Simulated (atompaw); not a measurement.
**A PAW (atompaw) potential for S, from input to tests**

Aim: build the potential from the settings below, then test how well it stands in for the atom: scattering, ghost states and the plane-wave cutoff that it needs.

Method: atompaw 4.2.0.5, PBE, non-relativistic.

### 1 Starting point

Typed settings, in words:

- element: sulfur (S, Z = 16)
- type: PAW
- frozen core: [Ne]
- valence charge: 6
- reference configuration: 3s2 3p3 (charge +1)
- partial waves: 3s (bound): rc 1.40 bohr; 3s channel at -1.6 Ry: rc 1.60 bohr; 3p (bound): rc 1.60 bohr; 3p channel at -0.9 Ry: rc 1.60 bohr; 3d channel at -0.2 Ry: rc 1.60 bohr; 3d channel at 1.4 Ry: rc 1.26 bohr
- local potential: troulliermartins scheme with l = 3 at 0 Ry, radius 1.26 bohr
- core correction: smooth core density matched at 1.30 bohr
- augmentation charge: sinc compensation charge, radius 1.60 bohr; PAW radius 1.60 bohr; waves and projectors: custom polynom2 7 10 vanderbiltortho

An earlier all-electron run gives the scale for the radii.

All-electron outer shells of the reference configuration (PBE, non-relativistic, ld1.x):

```
shell  level (eV)  outermost node (bohr)  outermost maximum (bohr)
   2p     -168.26                      –                      0.33
   3s      -27.51                   0.60                      1.40
   3p      -16.81                   0.58                      1.55
   3d       -4.01                      –                      2.47
```

### 2 Generating the potential

File S.input:

```
S 16
GGA-PBE loggrid 1500 logderivrange -4 5 226
3 3 0 0 0 0
3 1 3
0 0 0
c
c
v
c
v
2
1.60 1.60 1.26 1.30
y
-1.6
n
y
-0.9
n
y
-0.2
y
1.4
n
custom polynom2 7 10 vanderbiltortho sinc
3 0 troulliermartins
1.40
1.60
1.60
1.60
1.60
1.26
PWSCFOUT
UPFDX 0.0125d0 UPFXMIN -7.d0 UPFZMESH 16.d0
END
```

The run is started by

```
$ atompaw < S.input > S.log
```

The output, the file S (summary file):

```text
 Completed calculations for S (AE)

 Exchange-correlation type: GGA, Perdew-Burke-Ernzerhof

 Radial integration grid is logarithmic 
 r0 =   4.9965115E-04 h =   7.9944185E-03   n =      1500 rmax =   8.0000000E+01

 Non-relativistic calculation

 AEatom converged in  22 iterations
   nz     =  16.00
   delta  =       1.253650551665E-17

 All Electron Orbital energies:         
  n  l      occupancy      energy
  1  0      2.0000000E+00 -1.7709856E+02
  2  0      2.0000000E+00 -1.6328981E+01
  3  0      2.0000000E+00 -2.0217287E+00
  2  1      6.0000000E+00 -1.2366590E+01
  3  1      3.0000000E+00 -1.2353804E+00

 Total energy
   Total                    :     -794.96363732063151

 ---
 Completed calculations for S (SC)

 Exchange-correlation type: GGA, Perdew-Burke-Ernzerhof

 Radial integration grid is logarithmic 
 r0 =   4.9965115E-04 h =   7.9944185E-03   n =      1500 rmax =   8.0000000E+01

 Non-relativistic calculation

 SCatom converged in   1 iterations
   nz     =  16.00
   delta  =       1.450073928329E-19

 Valence Electron Orbital energies:         
  n  l      occupancy      energy
   3  0      2.0000000E+00 -2.0217287E+00
   3  1      3.0000000E+00 -1.2353804E+00

 Total energy
   Total                    :     -794.96363732050031
   Valence                  :      -64.93885884298329

 PAW parameters: 
       lmax =            2
         rc =    1.6039202389510223     
        irc =         1011
   rc_shape =    1.6039202389510223     
    rc_vloc =    1.2617930835782805     
    rc_core =    1.3028105960524052     
   Vloc: Norm-conserving Troullier-Martins with l= 3;e=   0.0000E+00
   Projector type: improved polynomial pseudization + Vanderbilt ortho.
   Sinc^2 compensation charge shape zeroed at rc

 Number of basis functions     6
 No.   n  nodes  l      Energy         Cp coeff         Occ
  1    3    2    0   -0.2021729E+01 -0.9887742E+02  0.2000000E+01
  2  999    3    0   -0.1600000E+01 -0.3905038E+02  0.0000000E+00
  3    3    1    1   -0.1235380E+01  0.5135064E+04  0.3000000E+01
  4  999    2    1   -0.9000000E+00  0.2512907E+04  0.0000000E+00
  5  999    0    2   -0.2000000E+00 -0.1314048E+02  0.0000000E+00
  6  999    1    2    0.1400000E+01 -0.3796344E+01  0.0000000E+00

 Eigenvalues of overlap operator (in the basis of projectors):
    1        5.10708007E-02
    2        1.02610217E+00
    3        1.10397718E+02
    4        3.75140730E+02
    5        1.12747431E+03
    6        1.43938472E+04

 Orbital leakage outside PAW augmentation regions
   orb  is_core?  %out_of_sphere
   1 0    T           0.00
   2 0    T           0.03
   3 0    F          47.58
   2 1    T           0.05
   3 1    F          60.65

 Summary of PAW energies
   Total valence energy     :    -64.93892707243343
   Smooth energy            :     15.30336389490101
   One center               :    -80.24229096733444
   Smooth kinetic           :      6.76526128358681
   Vloc energy              :     -1.97514601324558
   Smooth exch-corr         :     -4.36583783183364
   One-center xc            :    -45.75320396587161
```

Run time: 0.63 s. Hardware: 1 thread, shared host.

All-electron and pseudo partial waves u(r) = r·R(r), from the program's wave files:

```csv
r (bohr),3s AE,3s PS,3p AE,3p PS
0.062,0.2158,0.0385,-0.0896,0.0038
0.123,0.0261,0.0769,-0.2227,0.0147
0.185,-0.2030,0.1171,-0.3181,0.0330
0.246,-0.3553,0.1582,-0.3570,0.0575
0.308,-0.4183,0.2017,-0.3463,0.0886
0.369,-0.4039,0.2463,-0.2985,0.1246
0.431,-0.3332,0.2935,-0.2243,0.1658
0.492,-0.2284,0.3416,-0.1360,0.2101
0.554,-0.1025,0.3917,-0.0386,0.2580
0.615,0.0285,0.4418,0.0591,0.3069
0.677,0.1602,0.4931,0.1563,0.3575
0.738,0.2829,0.5433,0.2471,0.4072
0.800,0.3969,0.5933,0.3327,0.4568
0.862,0.4982,0.6413,0.4106,0.5046
0.923,0.5846,0.6856,0.4793,0.5491
0.985,0.6591,0.7266,0.5410,0.5912
1.046,0.7198,0.7623,0.5939,0.6290
1.108,0.7691,0.7932,0.6398,0.6633
1.169,0.8062,0.8181,0.6776,0.6926
1.231,0.8334,0.8378,0.7088,0.7177
1.292,0.8507,0.8516,0.7329,0.7379
1.354,0.8596,0.8597,0.7512,0.7535
1.415,0.8611,0.8611,0.7636,0.7645
1.477,0.8562,0.8562,0.7711,0.7714
1.538,0.8459,0.8459,0.7740,0.7741
1.600,0.8308,0.8308,0.7729,0.7729
```

### 3 Does it scatter like the atom?

Taken from the files of the generation run. The phase is arctan(r·u′/u) with u = r·R, unwrapped, with energies in Ry. A pole is an energy at which the radial function vanishes at the test radius. The pseudo phase is shifted by a multiple of π to meet the all-electron one at the reference energy. Levels narrower than the energy grid can be missing from the poles. The last column is the largest difference on the grid between −1 and +1 Ry.

| channel | radius (bohr) | reference (Ry) | poles AE | poles PS | window around the reference with phases within 0.05 rad (Ry) | largest difference near zero (rad) |
| --- | --- | --- | --- | --- | --- | --- |
| s | 1.60 | -2.02 | 2.33 | 2.30, 3.96 | below 3.6 | 0.000 |
| p | 1.60 | -1.24 | 3.44 | 3.41 | the whole range | 0.000 |
| d | 1.60 | -0.20 | 4.02 | 2.34, 4.28 | below 2.3 | 0.000 |

Phases (rad) along the scan:

| E (Ry) | d AE | d PS | s AE | s PS |
| --- | --- | --- | --- | --- |
| -4.00 | 1.231 | 1.229 | 0.902 | 0.902 |
| -3.52 | 1.206 | 1.204 | 0.739 | 0.739 |
| -3.04 | 1.174 | 1.172 | 0.474 | 0.474 |
| -2.56 | 1.133 | 1.131 | 0.057 | 0.057 |
| -2.08 | 1.079 | 1.077 | -0.441 | -0.441 |
| -1.60 | 1.003 | 1.002 | -0.834 | -0.834 |
| -1.12 | 0.892 | 0.891 | -1.080 | -1.080 |
| -0.64 | 0.714 | 0.714 | -1.233 | -1.233 |
| -0.16 | 0.412 | 0.412 | -1.335 | -1.335 |
| 0.32 | -0.069 | -0.069 | -1.406 | -1.406 |
| 0.80 | -0.601 | -0.601 | -1.460 | -1.460 |
| 1.28 | -0.973 | -0.973 | -1.502 | -1.502 |
| 1.76 | -1.193 | -1.194 | -1.536 | -1.537 |
| 2.24 | -1.329 | -1.347 | -1.566 | -1.567 |
| 2.72 | -1.421 | -4.545 | -1.591 | -1.595 |
| 3.20 | -1.487 | -4.614 | -1.615 | -1.623 |
| 3.68 | -1.539 | -4.664 | -1.637 | -1.689 |
| 4.16 | -1.583 | -4.704 | -1.658 | -4.764 |
| 4.64 | -1.621 | -4.737 | -1.679 | -4.800 |

### 4 Plane-wave convergence, by spherical Bessel functions

This step uses the generator's waves and projectors in a separate script. Basis: spherical Bessel functions vanishing at 20 bohr, q² up to the cutoff; potential fixed at the reference.

All-electron valence levels (Ry): 3s -2.0217, 3p -1.2354. The lowest levels of each channel (Ry) by cutoff; the last column sums, over occupied levels, occupation times the distance from the level at 400 Ry. A positive value at high cutoff is not a bound level.

```
cutoff (Ry)     s #1     p #1     d #1     f #1  Σ f·Δε (mRy)
          8  -2.0118  -1.2026  -0.2625  -0.0474         118.2
         12  -2.0145  -1.2314  -0.2841  -0.0475          26.3
         15  -2.0169  -1.2349  -0.2897  -0.0475          11.2
         18  -2.0200  -1.2353  -0.2935  -0.0475           3.8
         21  -2.0211  -1.2354  -0.2944  -0.0475           1.3
         25  -2.0215  -1.2354  -0.2948  -0.0475           0.4
         35  -2.0216  -1.2354  -0.2948  -0.0475           0.2
        400  -2.0217  -1.2354  -0.2949  -0.0475           0.0
```

The sum stays within 10 mRy from 18 Ry and within 1 mRy from 25 Ry. The sum leaves out empty levels, which can need more. Ghost test: no level below the all-electron spectrum of its channel (s, p, d, f tested).

### 5 What came out

| quantity | value |
| --- | --- |
| cutoffs for 10 and 1 mRy, occupied levels | 18 Ry and 25 Ry |
| bound ghosts | none found |
| largest phase difference near zero energy, channels read | 0.000 rad |
| lowest eigenvalue of the overlap (Bessel basis) | 0.032 (s) |
| share of valence orbitals outside the PAW sphere | 3s 48 %, 3p 61 % |
| UPF file | written |

What this shows: The potential is soft on the atom at that tolerance: the looser tolerance needs 18 Ry. The slowest occupied level is 3s: taken alone it needs 21 Ry to come within 1 mRy, against 15 Ry for 3p. It is free of bound ghosts as far as tested. Near zero energy the phases of the channels with partial waves agree within 0.001 rad.
